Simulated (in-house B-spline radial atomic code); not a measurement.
**As²⁶⁺: symmetry-violating constants of one valence electron**

Aim: for As²⁶⁺, one electron outside the core [He] 2s2 2p1/2^2, the dipole amplitudes that the weak charge of the nucleus induces, the enhancement of an electron EDM and the field-shift constants, at three levels.

Method: Dirac-Hartree-Fock, RPA and Brueckner orbitals, sums over states, B-spline basis. Code: an in-house B-spline radial atomic code, version 1.

**1. The system**

- element: arsenic (Z = 33)
- charge: +26
- closed core: [He] 2s2 2p1/2^2
- nucleus: mass number 75, rms radius 4.097 fm
- note: closed in jj coupling only

**2. The run and its levels**

Input settings, with the grid that the program derived:

```ini
basis_form = 2
Z = 33
core_configuration = [He] 2s2 2p-2
rms_radius = 4.0968
mass_number = 75
speed_of_light = 137.035999084
box_radius = 2.593
lmax = 6
intervals = 57
virtual_cutoff = 2178.0
```

Started as:

```sh
$ python run_mb.py task.json out
```

task.json holds these settings.

Main fields of the result record, rounded:

```text
{
  "status": "converged",
  "levels_used [hartree]": {
    "3s1/2": [-44.79254, -44.81649],
    "4s1/2": [-24.52328, -24.53074],
    "5s1/2": [-15.43696, -15.44037],
    "3p1/2": [-43.52708, -43.56415],
    "4p1/2": [-23.99309, -24.00317],
    "5p1/2": [-15.16846, -15.17283],
    "2p3/2": [-101.5418, -101.6845],
    "3p3/2": [-42.89584, -42.92395],
    "4p3/2": [-23.75679, -23.76611],
    "3d3/2": [-41.60133, -41.62702],
    "4d3/2": [-23.24894, -23.25665],
    "5d3/2": [-14.80432, -14.80788],
    "3d5/2": [-41.26891, -41.32028],
    "4d5/2": [-23.12775, -23.145],
    "5d5/2": [-14.74499, -14.75316]
  },
  "lowest_core_excitation [hartree]": 1.36897
}
```

It took 2.7 s on 1 thread of Intel Xeon 6975P-C (Granite Rapids), shared host; peak memory 0.17 GiB.

Valence levels (eV):

| state | DHF | Brueckner | shift |
| --- | --- | --- | --- |
| 3s1/2 | -1218.87 | -1219.52 | -0.652 |
| 4s1/2 | -667.312 | -667.515 | -0.203 |
| 5s1/2 | -420.061 | -420.154 | -0.0929 |
| 3p1/2 | -1184.43 | -1185.44 | -1.01 |
| 4p1/2 | -652.885 | -653.159 | -0.274 |
| 5p1/2 | -412.755 | -412.874 | -0.119 |
| 2p3/2 | -2763.09 | -2766.98 | -3.88 |
| 3p3/2 | -1167.26 | -1168.02 | -0.765 |
| 4p3/2 | -646.455 | -646.709 | -0.253 |

**3. Parity-violating amplitudes**

In the record:

```text
{
  "pnc": [
    ["4s1/2", "3s1/2", 0.0010869, 0.0010736, 0.0010717],
    ["3d3/2", "3s1/2", 0.0052803, 0.005246, 0.0052873],
    ["4p1/2", "3p1/2", 0.0011032, 0.0011086, 0.0011217],
    ["2p3/2", "3p1/2", 0.00050203, 0.00038437, 0.00038906],
    ["5s1/2", "3s1/2", 0.00048176, 0.00046051, 0.00045865]
  ]
}
```

Size of E1 per unit weak charge (10⁻¹¹ e bohr):

```
pair of states        DHF        RPA  Brueckner + RPA
 4s1/2 – 3s1/2   0.001087   0.001074         0.001072
 3d3/2 – 3s1/2   0.005280   0.005246         0.005287
 4p1/2 – 3p1/2   0.001103   0.001109         0.001122
 2p3/2 – 3p1/2  0.0005020  0.0003844        0.0003891
 5s1/2 – 3s1/2  0.0004818  0.0004605        0.0004587
```

**4. Electron EDM and scalar-pseudoscalar coupling**

The record's fields for this part:

```text
{
  "edm": [
    ["3s1/2", 16.522, 16.386, 16.517, -0.090569, -0.089555, -0.090272],
    ["4s1/2", 30.958, 31.862, 31.954, -0.16983, -0.17427, -0.17477],
    ["3p1/2", -17.073, -16.978, -17.108, 0.093578, 0.092782, 0.093492],
    ["4p1/2", -31.691, -32.631, -32.722, 0.17384, 0.17847, 0.17896]
  ]
}
```

Enhancement factor of the electron EDM:

| state | DHF | RPA | Brueckner + RPA |
| --- | --- | --- | --- |
| 3s1/2 | 16.52 | 16.39 | 16.52 |
| 4s1/2 | 30.96 | 31.86 | 31.95 |
| 3p1/2 | -17.07 | -16.98 | -17.11 |
| 4p1/2 | -31.69 | -32.63 | -32.72 |

**5. Response to the nuclear radius**

In the record:

```text
{
  "field_shift [state, GHz/fm^2 (three levels)]": [
    ["3s1/2", 74.836, 73.429, 73.431],
    ["4s1/2", 30.504, 29.85, 29.844],
    ["3p1/2", 0.85832, -3.9387, -3.9292],
    ["4p1/2", 0.36846, -1.4873, -1.4835],
    ["2p3/2", 0.00017559, -18.825, -18.848],
    ["3p3/2", 5.5554e-05, -4.5257, -4.5286],
    ["3d3/2", -2.0305e-07, -2.8948, -2.8994],
    ["4d3/2", -1.0371e-07, -1.0297, -1.0302],
    ["3d5/2", -2.3694e-07, -2.8243, -2.8372],
    ["4d5/2", -1.2464e-07, -1.0127, -1.0144]
  ]
}
```

Field-shift constants (GHz/fm²):

| state | DHF | RPA | Brueckner + RPA |
| --- | --- | --- | --- |
| 3s1/2 | 74.84 | 73.43 | 73.43 |
| 4s1/2 | 30.50 | 29.85 | 29.84 |
| 3p1/2 | 0.8583 | -3.939 | -3.929 |
| 4p1/2 | 0.3685 | -1.487 | -1.484 |
| 2p3/2 | 0.0001756 | -18.82 | -18.85 |
| 3p3/2 | 5.555e-05 | -4.526 | -4.529 |
| 3d3/2 | -2.031e-07 | -2.895 | -2.899 |
| 4d3/2 | -1.037e-07 | -1.030 | -1.030 |

**6. Results**

```
                               quantity                    value
E1 (4s1/2 – 3s1/2) per unit weak charge  0.001072 × 10⁻¹¹ e bohr
                 EDM enhancement, 3s1/2                    16.52
 atomic EDM per C_SP and nucleon, 3s1/2    -0.09027 × 10⁻²⁰ e cm
                     field shift, 3s1/2            73.43 GHz/fm²
```

What this shows: For 4s1/2 – 3s1/2 core polarisation (RPA) moves the amplitude by -1.2 % and the Brueckner orbitals by a further -0.18 %. The EDM enhancement of 3s1/2 is 16.5, so in that state the EDM exceeds the electron's own. It is not the lowest valence state computed (2p3/2). These effects come from s and p1/2 electrons at the nucleus and grow steeply with Z. 2p3/2 has no density at the nucleus, so its DHF field shift is near zero; the RPA value, -18.8 GHz/fm², comes from the core's response and has the opposite sign to that of the s states. Breit, QED, the neutron skin and higher orders are left out.
